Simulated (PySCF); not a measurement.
# WSF4 (tungsten tetrafluoride sulfide): MP2/def2-SVP (core potential)

Aim: the vertical ionisation energy of WSF4 (tungsten tetrafluoride sulfide) at MP2/def2-SVP (core potential), from 2 runs. The job is set up through a Python script.

The calculation is run with PySCF 2.14.0.

5 further runs of the same task are left out: 5 set aside as unsound or not needed.

### Step 1. The molecule

The species is WSF4 (6 atoms), meant as a singlet with charge 0. SMILES: `[F][W]([F])([F])([F])=[S]`. Geometry: relaxed at PBE0-D4/def2-TZVP.

Bond lengths: F1–W2 1.847 Å, W2–F3 1.847 Å, W2–F4 1.847 Å, W2–F5 1.847 Å, W2–S6 2.092 Å. Angles: F1–W2–F3 85.9°, F1–W2–F4 85.9°, F1–W2–F5 149.0°, F1–W2–S6 105.5°, F3–W2–F4 149.0°, F3–W2–F5 85.9°, F3–W2–S6 105.5°, F4–W2–F5 85.9°, F4–W2–S6 105.5°, F5–W2–S6 105.5°.

### Step 2. The energy at MP2/def2-SVP (core potential)

input.py

```python
# [F][W]([F])([F])([F])=[S]
from pyscf import gto, mp

mol = gto.M(
    atom='''
F     -0.752800    -1.555000     0.668600
W      0.007000    -0.014300    -0.010700
F      1.552100    -0.558200     0.843400
F     -1.177400    -0.207900    -1.415000
F      1.127500     0.788800    -1.240300
S     -0.756400     1.546700     1.154000
''',
    max_memory=1860,
    ecp={'W': 'def2-svp'},
    charge=0,
    verbose=3,
    basis='def2-svp',
)

mf = mol.RHF()
mf.conv_tol = 1e-10
mf.kernel()
if not mf.converged:
    mf = mf.newton().run(mf.mo_coeff, mf.mo_occ)

pt = mp.MP2(mf).run()
energy = pt.e_tot
print('E = %.10f Eh' % energy)
```

The run is started by

```console
$ OMP_NUM_THREADS=1 python input.py
```

Output:

```text
converged SCF energy = -861.397604126107
E(RMP2) = -862.676823791457  E_corr = -1.27921966534936
E(SCS-RMP2) = -862.599927561986  E_corr = -1.20232343587811
E = -862.6768237915 Eh
```

It took 3.3 s on 1 thread of Intel Xeon Platinum 8488C (Sapphire Rapids), shared host; peak memory 0.39 GiB.

### Step 3. The doublet cation

run.py

```python
from pyscf import gto, scf, mp

mol = gto.M(
    atom='''
F       -0.752800      -1.555000       0.668600
W        0.007000      -0.014300      -0.010700
F        1.552100      -0.558200       0.843400
F       -1.177400      -0.207900      -1.415000
F        1.127500       0.788800      -1.240300
S       -0.756400       1.546700       1.154000
''',
    spin=1,
    max_memory=1860,
    basis='def2-svp',
    verbose=3,
    charge=1,
    ecp={'W': 'def2-svp'},
)

myscf = scf.UHF(mol)
myscf.conv_tol = 1e-10
myscf.kernel()
if not myscf.converged:
    myscf = myscf.newton().run(myscf.mo_coeff, myscf.mo_occ)

pt = mp.MP2(myscf).run()
etot = pt.e_tot
print('E = %.10f Eh' % etot)
```

The run is started by

```console
$ OMP_NUM_THREADS=1 python run.py
```

Output:

```text
converged SCF energy = -860.982043731533  <S^2> = 0.76721098  2S+1 = 2.0171376
E(UMP2) = -862.236163103267  E_corr = -1.25411937173401
E(SCS-UMP2) = -862.162280648947  E_corr = -1.18023691741455
E = -862.2361631033 Eh
```

It took 8.4 s on 1 thread of Intel Xeon Platinum 8488C (Sapphire Rapids), shared host; peak memory 0.49 GiB.

### Step 4. Results

Level: MP2/def2-SVP (core potential).

| quantity | value |
| --- | --- |
| singlet WSF4: total energy | -862.67682 Eh |
| singlet WSF4: dipole moment (Hartree–Fock density) | 1.14 D |
| singlet WSF4: HOMO energy (Hartree–Fock orbitals) | -12.60 eV |
| singlet WSF4: LUMO energy (Hartree–Fock orbitals) | -0.26 eV |
| singlet WSF4: HOMO–LUMO gap (Hartree–Fock orbitals) | 12.34 eV |
| singlet WSF4: correlation energy | -1279.2 mEh |
| doublet cation: total energy | -862.23616 Eh |
| doublet cation: HOMO energy (Hartree–Fock orbitals) (highest over α and β) | -19.63 eV |
| doublet cation: LUMO energy (Hartree–Fock orbitals) (lowest over α and β) | -10.31 eV |
| doublet cation: correlation energy | -1254.1 mEh |
| doublet cation: ⟨S²⟩ of the reference determinant | 0.767 |
| vertical ionisation energy (to the doublet cation) | 11.991 eV |

In words: Removing an electron at fixed nuclei costs 11.99 eV (277 kcal/mol).
